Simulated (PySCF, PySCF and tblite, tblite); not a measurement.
**C₄H₁₃BN₂: a path driven as rotation about a bond, and NMR exchange**

How fast is rotation about a bond in C₄H₁₃BN₂ (`CCN(C)BNC`), and when do the exchanging lines merge?

Computed with tblite 0.8.0 (tight binding) and PySCF 2.14.0 (DFT, with response routines of our own); each step states its level. Atoms count from 0 throughout.

## 1. The molecule as given

20 atoms, charge 0, multiplicity 1; geometry from: force field or distance geometry start.

Bonds of the start (Å): B4–H15 1.19, B4–N5 1.53, C0–C1 1.51, C0–H7 1.11, C0–H8 1.11, C0–H9 1.12, C1–H10 1.11, C1–H11 1.13, C1–N2 1.48, C3–H12 1.10, C3–H13 1.12, C3–H14 1.11, C6–H17 1.10, C6–H18 1.12, C6–H19 1.12, N2–B4 1.53, N2–C3 1.47, N5–C6 1.47, N5–H16 1.04.

## 2. GFN2-xTB relaxation, start minimum

Job settings and geometry (Å):

```
{"job": {"xc": "GFN2-xTB", "basis": "xTB", "kind": "relax"}, "charge": 0, "multiplicity": 1}
C     -2.486100     0.936600     0.067900
C     -1.180800     0.347700     0.549300
N     -0.457900    -0.355400    -0.532200
C     -1.061500    -1.663900    -0.817100
B      1.007700    -0.544900    -0.146400
N      2.095900     0.107500    -1.002900
C      2.872400     1.045800    -0.185400
H     -2.318800     1.546900    -0.844300
H     -2.913600     1.596400     0.856000
H     -3.239900     0.141000    -0.139800
H     -0.569800     1.196100     0.935200
H     -1.371900    -0.341200     1.421400
H     -0.499000    -2.194000    -1.600400
H     -1.072600    -2.313400     0.099500
H     -2.100600    -1.548800    -1.184300
H      1.296700    -1.179700     0.813000
H      2.745200    -0.652200    -1.307600
H      3.662200     1.501200    -0.806600
H      2.218400     1.862200     0.205700
H      3.368700     0.522900     0.677000
```

Launch:

```console
$ OMP_NUM_THREADS=1 python ens_run.py task.json out
```

The driver reads the study from task.json and runs its stages one after another.

The program printed:

```text
step      E/eV     max force
  0    -605.33744    1.620
  1    -605.48688    0.840
  2    -605.54588    0.410
  3    -605.56166    0.337
  4    -605.57762    0.212
  5    -605.58547    0.217
  6    -605.59639    0.311
  7    -605.60196    0.234
  8    -605.60583    0.174
  9    -605.60923    0.181
 10    -605.61405    0.286
 11    -605.62076    0.326
 12    -605.63124    0.345
 13    -605.64809    0.687
 14    -605.66928    1.540
 15    -605.71249    0.996
 16    -605.77730    1.796
 17    -605.90510    2.013
 18    -605.97192    2.672
 19    -606.11188    1.386
 20    -606.20970    0.863
 21    -606.30113    1.286
 22    -606.35717    0.808
 23    -606.39239    0.962
 24    -606.41726    0.305
 25    -606.43140    0.727
 26    -606.44363    0.409
 27    -606.45730    0.598
 28    -606.47089    0.689
 29    -606.48951    0.580
 30    -606.51347    0.423
 31    -606.54444    0.346
 32    -606.57319    0.366
 33    -606.59680    0.467
 34    -606.61642    0.360
 35    -606.63449    0.322
 36    -606.65601    0.339
 37    -606.67923    0.368
 38    -606.70240    0.445
 39    -606.72376    0.518
 40    -606.74302    0.420
 41    -606.75934    0.235
 42    -606.76855    0.188
 43    -606.77601    0.249
 44    -606.78434    0.223
 45    -606.79145    0.209
 46    -606.79835    0.215
 47    -606.80612    0.218
 48    -606.81546    0.268
 49    -606.82436    0.296
 50    -606.83261    0.326
 51    -606.84020    0.384
 52    -606.84809    0.328
 53    -606.85533    0.248
 54    -606.86171    0.167
 55    -606.86673    0.142
 56    -606.87256    0.170
 57    -606.87810    0.180
 58    -606.88395    0.429
 59    -606.89105    0.210
 60    -606.90082    0.263
 61    -606.91544    0.283
 62    -606.92704    0.297
 63    -606.95117    0.313
 64    -606.97472    0.300
 65    -606.96978    0.713
 66    -606.98492    0.798
 67    -607.00981    0.596
 68    -607.02838    0.274
 69    -607.04381    0.285
 70    -607.07666    0.502
 71    -607.09364    0.608
 72    -607.11228    0.394
 73    -607.12062    0.674
 74    -607.15351    0.506
 75    -607.18287    0.307
 76    -607.21179    0.391
 77    -607.23188    0.419
 78    -607.25070    0.453
 79    -607.26500    0.539
 80    -607.27606    0.506
 81    -607.28448    0.488
 82    -607.29597    0.574
 83    -607.30903    0.360
 84    -607.32452    0.287
 85    -607.33527    0.254
 86    -607.34361    0.287
 87    -607.35252    0.269
 88    -607.36113    0.236
 89    -607.37062    0.200
 90    -607.37587    0.196
 91    -607.38268    0.185
 92    -607.38817    0.294
 93    -607.39458    0.186
 94    -607.39981    0.154
 95    -607.40401    0.125
 96    -607.40662    0.102
 97    -607.40850    0.118
 98    -607.40977    0.112
 99    -607.41108    0.088
100    -607.41267    0.088
101    -607.41388    0.081
102    -607.41493    0.076
103    -607.41606    0.081
104    -607.41754    0.084
105    -607.41936    0.088
106    -607.42106    0.083
107    -607.42247    0.083
108    -607.42375    0.085
109    -607.42503    0.077
110    -607.42632    0.083
111    -607.42741    0.067
112    -607.42828    0.070
113    -607.42911    0.073
114    -607.43019    0.071
115    -607.43145    0.068
116    -607.43271    0.089
117    -607.43377    0.082
118    -607.43469    0.075
119    -607.43574    0.066
120    -607.43711    0.087
121    -607.43873    0.096
122    -607.44035    0.102
123    -607.44187    0.099
124    -607.44345    0.096
125    -607.44521    0.112
126    -607.44706    0.102
127    -607.44898    0.093
128    -607.45034    0.087
129    -607.45128    0.076
130    -607.45241    0.079
131    -607.45327    0.069
132    -607.45396    0.063
133    -607.45458    0.071
134    -607.45524    0.081
135    -607.45602    0.060
136    -607.45673    0.059
137    -607.45742    0.062
138    -607.45817    0.084
139    -607.45907    0.091
140    -607.45999    0.066
141    -607.46099    0.076
142    -607.46210    0.102
143    -607.46357    0.138
144    -607.46532    0.138
145    -607.46783    0.121
146    -607.47058    0.145
147    -607.47455    0.162
148    -607.47641    0.319
149    -607.48175    0.330
150    -607.48483    0.148
151    -607.48729    0.133
152    -607.48882    0.079
153    -607.48996    0.077
154    -607.49163    0.076
155    -607.49236    0.073
156    -607.49398    0.064
157    -607.49553    0.079
158    -607.49712    0.085
159    -607.49895    0.095
160    -607.50126    0.103
161    -607.50306    0.165
162    -607.50268    0.166
163    -607.50640    0.070
164    -607.50753    0.067
165    -607.50953    0.081
166    -607.51106    0.093
167    -607.51265    0.076
168    -607.51341    0.080
169    -607.51416    0.061
170    -607.51495    0.056
171    -607.51590    0.055
172    -607.51645    0.040
173    -607.51687    0.040
174    -607.51722    0.036
175    -607.51759    0.045
176    -607.51791    0.039
177    -607.51819    0.030
178    -607.51845    0.034
179    -607.51878    0.048
180    -607.51920    0.062
181    -607.51979    0.069
182    -607.52055    0.059
183    -607.52143    0.055
184    -607.52219    0.065
185    -607.52275    0.066
186    -607.52306    0.043
187    -607.52326    0.025
188    -607.52338    0.022
189    -607.52346    0.019
190    -607.52350    0.013
191    -607.52353    0.013
192    -607.52356    0.015
193    -607.52361    0.017
194    -607.52367    0.020
195    -607.52373    0.017
196    -607.52379    0.021
197    -607.52386    0.023
198    -607.52395    0.024
199    -607.52405    0.022
200    -607.52416    0.021
201    -607.52426    0.029
202    -607.52435    0.031
203    -607.52447    0.030
204    -607.52460    0.029
205    -607.52472    0.023
206    -607.52482    0.023
207    -607.52490    0.020
208    -607.52498    0.018
209    -607.52505    0.016
210    -607.52510    0.011
211    -607.52512    0.010
212    -607.52513    0.011
213    -607.52514    0.006
214    -607.52515    0.005
215    -607.52515    0.005
216    -607.52515    0.004
217    -607.52516    0.005
218    -607.52516    0.005
219    -607.52517    0.006
220    -607.52517    0.006
221    -607.52518    0.005
222    -607.52518    0.004
223    -607.52518    0.004
224    -607.52519    0.003
```

The energy fell by 2.188 eV, and the atoms moved 1.10 Å (root mean square).

## 3. Relaxed scan, rotation

Job settings and geometry (Å):

```
{"job": {"xc": "GFN2-xTB", "basis": "xTB", "coordinate": [["t", [2, 4, 5, 6], 0.25], ["t", [2, 4, 5, 16], 0.25], ["t", [15, 4, 5, 6], 0.25], ["t", [15, 4, 5, 16], 0.25]], "kind": "drive"}, "charge": 0, "multiplicity": 1}
C     -2.020080     1.063939    -0.266761
C     -1.273803     0.118757     0.680294
N     -0.413060    -0.812995    -0.014294
C     -1.088683    -2.019690    -0.425552
B      0.925512    -0.543223    -0.362563
N      1.550182     0.675803    -0.063300
C      2.923875     1.022273    -0.324472
H     -1.308804     1.612093    -0.879607
H     -2.620086     1.772107     0.300165
H     -2.679226     0.503992    -0.925671
H     -0.670399     0.709706     1.375450
H     -2.003344    -0.443879     1.276125
H     -0.383484    -2.683416    -0.918163
H     -1.513762    -2.541763     0.440259
H     -1.905041    -1.805347    -1.125019
H      1.547799    -1.368900    -0.918302
H      1.051205     1.419360     0.399687
H      3.415025     0.188805    -0.821726
H      2.995361     1.903780    -0.972128
H      3.465664     1.239275     0.603577
```

The program printed:

```text
point  coordinate     E/eV
  0    102.400     -607.48828
  1    116.800     -607.38499
  2    131.500     -607.23135
  3    146.500     -607.04300
  4    162.300     -606.90353
  5    178.100     -606.92508
  6    193.500     -606.95008
  7    209.100     -607.04402
  8    224.200     -607.17146
  9    238.900     -607.29219
 10    253.300     -607.35395
 11    267.900     -607.37323
```

The highest point is number 4, 13.5 kcal/mol above the first.

## 4. Nudged elastic band, leg 1

The job, as its differences from that of step 3:

```diff
@@ -1,2 +1,2 @@
-{"job": {"xc": "GFN2-xTB", "basis": "xTB", "coordinate": [["t", [2, 4, 5, 6], 0.25], ["t", [2, 4, 5, 16], 0.25], ["t", [15, 4, 5, 6], 0.25], ["t", [15, 4, 5, 16], 0.25]], "kind": "drive"}, "charge": 0, "multiplicity": 1}
+{"job": {"xc": "GFN2-xTB", "basis": "xTB", "kind": "neb"}, "charge": 0, "multiplicity": 1}
 C     -2.020080     1.063939    -0.266761
```

The program printed:

```text
image   E - E0 / eV
  0       0.0000
  1       0.0904
  2       0.3467
  3       0.5985
  4       0.4208
  5       0.1856
  6       0.1465
```

The highest point is number 3, 13.8 kcal/mol above the first.

## 5. Saddle search, leg 1

Job settings and geometry (Å):

```
{"job": {"xc": "GFN2-xTB", "basis": "xTB", "kind": "saddle"}, "charge": 0, "multiplicity": 1}
C     -1.867580     1.094711    -0.293455
C     -1.155518     0.229615     0.746480
N     -0.366934    -0.832058     0.149524
C     -1.157874    -1.929189    -0.359289
B      1.012578    -0.784124     0.087131
N      1.718637     0.371409     0.689433
C      2.473713     1.206936    -0.227295
H     -1.140862     1.498734    -0.993575
H     -2.374990     1.920166     0.199022
H     -2.607078     0.523433    -0.849886
H     -0.462020     0.851571     1.314049
H     -1.893386    -0.206962     1.430880
H     -0.501537    -2.701657    -0.751953
H     -1.769126    -2.359594     0.440803
H     -1.825233    -1.601191    -1.160519
H      1.595338    -1.670013    -0.439055
H      2.334616     0.062514     1.433432
H      3.221915     0.655651    -0.819722
H      1.777770     1.676224    -0.923606
H      2.987571     1.993824     0.327600
```

The program printed:

```text
step      E/eV     max force
  0    -606.92673   0.0161
  1    -606.92854   0.1124
  2    -606.92786   0.0291
  3    -606.92883   0.0250
  4    -606.92915   0.0386
  5    -606.92917   0.0463
  6    -606.92930   0.0000
lowest wavenumbers (cm-1): -149.9 56.1 112.1 153.3 163.7 184.1
```

Point group C1; 1 imaginary mode, 150i cm⁻¹, carried by C6, N5, H16, H18. Steps downhill from it reached both ends.

## 6. Saddle search, other pyramid

Job settings and geometry (Å):

```
{"job": {"xc": "GFN2-xTB", "basis": "xTB", "kind": "saddle"}, "charge": 0, "multiplicity": 1}
C     -1.894208     1.083659    -0.269147
C     -1.145165     0.231185     0.755107
N     -0.361422    -0.827825     0.147617
C     -1.156494    -1.909724    -0.386532
B      1.019205    -0.788036     0.091382
N      1.722905     0.371189     0.687510
C      1.563136     0.544519     2.119912
H     -1.195665     1.470545    -1.006728
H     -2.372672     1.921691     0.231130
H     -2.662415     0.509779    -0.782248
H     -0.442237     0.862127     1.300667
H     -1.861057    -0.207033     1.461989
H     -0.503018    -2.705534    -0.735060
H     -1.820824    -2.310909     0.385514
H     -1.770607    -1.574207    -1.226662
H      1.598523    -1.677123    -0.432863
H      1.468593     1.234718     0.220827
H      0.520763     0.708777     2.437535
H      1.925847    -0.353513     2.620421
H      2.162576     1.392547     2.457209
```

The program printed:

```text
step      E/eV     max force
  0    -606.50136   1.0067
  1    -606.65067   0.6327
  2    -606.74589   0.4396
  3    -606.80731   0.4000
  4    -606.86549   0.3740
  5    -606.90727   0.3228
  6    -606.93204   0.1796
  7    -606.94014   0.1474
  8    -606.93545   0.0925
  9    -606.92855   0.2507
 10    -606.93474   0.0871
 11    -606.92639   0.0860
 12    -606.91151   0.0968
 13    -606.89228   0.1098
 14    -606.88063   0.2147
 15    -606.89153   0.0794
 16    -606.88609   0.0868
 17    -606.87878   0.0979
 18    -606.86956   0.0750
 19    -606.86257   0.1552
 20    -606.86506   0.0734
 21    -606.86163   0.0659
 22    -606.85551   0.0934
 23    -606.84630   0.0757
 24    -606.83884   0.1617
 25    -606.84307   0.0749
 26    -606.83917   0.0577
 27    -606.83192   0.0857
 28    -606.82153   0.0682
 29    -606.81582   0.1723
 30    -606.81975   0.0682
 31    -606.81841   0.0546
 32    -606.81605   0.0703
 33    -606.81339   0.0826
 34    -606.81038   0.0683
 35    -606.80677   0.0825
 36    -606.80424   0.0766
 37    -606.80535   0.2150
 38    -606.80422   0.0504
 39    -606.80566   0.0526
 40    -606.80703   0.0708
 41    -606.80841   0.0163
 42    -606.80969   0.0440
 43    -606.80902   0.0073
 44    -606.80975   0.0157
 45    -606.81037   0.0173
 46    -606.81091   0.0100
 47    -606.81147   0.0271
 48    -606.81117   0.0044
 49    -606.81149   0.0094
 50    -606.81176   0.0102
 51    -606.81199   0.0065
 52    -606.81224   0.0167
 53    -606.81245   0.0178
 54    -606.81261   0.0212
 55    -606.81273   0.0132
 56    -606.81286   0.0221
 57    -606.81291   0.0100
 58    -606.81294   0.0237
 59    -606.81294   0.0178
 60    -606.81288   0.0416
 61    -606.81298   0.0041
lowest wavenumbers (cm-1): -332.5 28.3 95.0 153.2 158.0 177.9
```

Point group C1; 1 imaginary mode, 332i cm⁻¹, carried by H16, H15, B4. Steps downhill from it reached both ends.

## 7. Shieldings, start: PBE0/pcSseg-1

Job settings and geometry (Å):

```
{"job": {"kind": "nmr", "xc": "PBE0", "basis": "pcSseg-1", "pop": false}, "charge": 0, "multiplicity": 1}
C     -2.020080     1.063939    -0.266761
C     -1.273803     0.118757     0.680294
N     -0.413060    -0.812995    -0.014294
C     -1.088683    -2.019690    -0.425552
B      0.925512    -0.543223    -0.362563
N      1.550182     0.675803    -0.063300
C      2.923875     1.022273    -0.324472
H     -1.308804     1.612093    -0.879607
H     -2.620086     1.772107     0.300165
H     -2.679226     0.503992    -0.925671
H     -0.670399     0.709706     1.375450
H     -2.003344    -0.443879     1.276125
H     -0.383484    -2.683416    -0.918163
H     -1.513762    -2.541763     0.440259
H     -1.905041    -1.805347    -1.125019
H      1.547799    -1.368900    -0.918302
H      1.051205     1.419360     0.399687
H      3.415025     0.188805    -0.821726
H      2.995361     1.903780    -0.972128
H      3.465664     1.239275     0.603577
```

The program printed:

```text
coarse grid: 15616 points
cycle   1  E = -294.1806813458  dE =  6.232e-01  |g| = 4.524e-01  |ddm| = 3.650e+00
cycle   2  E = -294.1750346543  dE =  5.647e-03  |g| = 4.998e-01  |ddm| = 9.130e-01
cycle   3  E = -294.2349355273  dE = -5.990e-02  |g| = 6.563e-02  |ddm| = 4.961e-01
cycle   4  E = -294.2357092811  dE = -7.738e-04  |g| = 2.390e-02  |ddm| = 5.323e-02
cycle   5  E = -294.2358292994  dE = -1.200e-04  |g| = 4.436e-03  |ddm| = 1.678e-02
cycle   6  E = -294.2358332533  dE = -3.954e-06  |g| = 1.296e-03  |ddm| = 4.175e-03
final grid: 147864 points
cycle   7  E = -294.2723464283  dE = -4.621e-05  |g| = 1.006e-02  |ddm| = 2.942e-02
cycle   8  E = -294.2723377938  dE =  8.635e-06  |g| = 1.182e-02  |ddm| = 1.742e-02
cycle   9  E = -294.2723716356  dE = -3.384e-05  |g| = 9.516e-04  |ddm| = 9.399e-03
cycle  10  E = -294.2723718192  dE = -1.836e-07  |g| = 2.471e-04  |ddm| = 7.074e-04
cycle  11  E = -294.2723718304  dE = -1.113e-08  |g| = 6.608e-05  |ddm| = 1.854e-04
cycle  12  E = -294.2723718313  dE = -9.283e-10  |g| = 2.268e-05  |ddm| = 7.777e-05
converged SCF energy = -294.2723718313

GIAO shielding tensors (ppm)
atom      isotropic    diamagn.    paramagn.     s11        s22        s33       span
  0 C      172.061     249.108     -77.047    150.119    179.968    186.096     35.977
  1 C      139.934     247.223    -107.289    115.376    135.137    169.290     53.914
  2 N      177.553     328.268    -150.716     94.116    212.678    225.864    131.748
  3 C      143.753     244.382    -100.629    112.676    133.297    185.285     72.609
  4 B       76.612     201.155    -124.543     48.887     84.525     96.423     47.536
  5 N      188.876     326.606    -137.731    124.506    211.021    231.099    106.593
  6 C      150.828     240.184     -89.355    128.720    136.858    186.907     58.187
  7 H       30.829      32.463      -1.634     26.049     30.713     35.724      9.676
  8 H       31.052      29.705       1.347     27.040     27.693     38.423     11.383
  9 H       30.253      30.777      -0.524     25.516     29.574     35.669     10.153
 10 H       28.558      34.196      -5.638     24.576     28.648     32.450      7.874
 11 H       29.188      32.061      -2.873     24.619     28.694     34.250      9.631
 12 H       28.647      30.186      -1.539     24.422     27.504     34.013      9.592
 13 H       29.146      29.528      -0.382     24.906     26.655     35.878     10.972
 14 H       28.678      30.121      -1.444     23.844     27.269     34.919     11.074
 15 H       27.728      34.723      -6.995     25.247     28.029     29.908      4.661
 16 H       29.712      37.857      -8.145     21.098     32.825     35.214     14.117
 17 H       28.715      28.125       0.590     25.044     27.475     33.625      8.581
 18 H       28.654      27.246       1.408     23.459     26.879     35.622     12.163
 19 H       28.689      27.000       1.689     23.439     26.778     35.850     12.411
```

Wall time 36 s (1 thread of Arm Neoverse N1, shared host); peak memory 0.85 GiB.

In short: HOMO -5.90 eV, LUMO 1.36 eV; dipole 1.22 D.

(Part 1 of 2 ends here.)
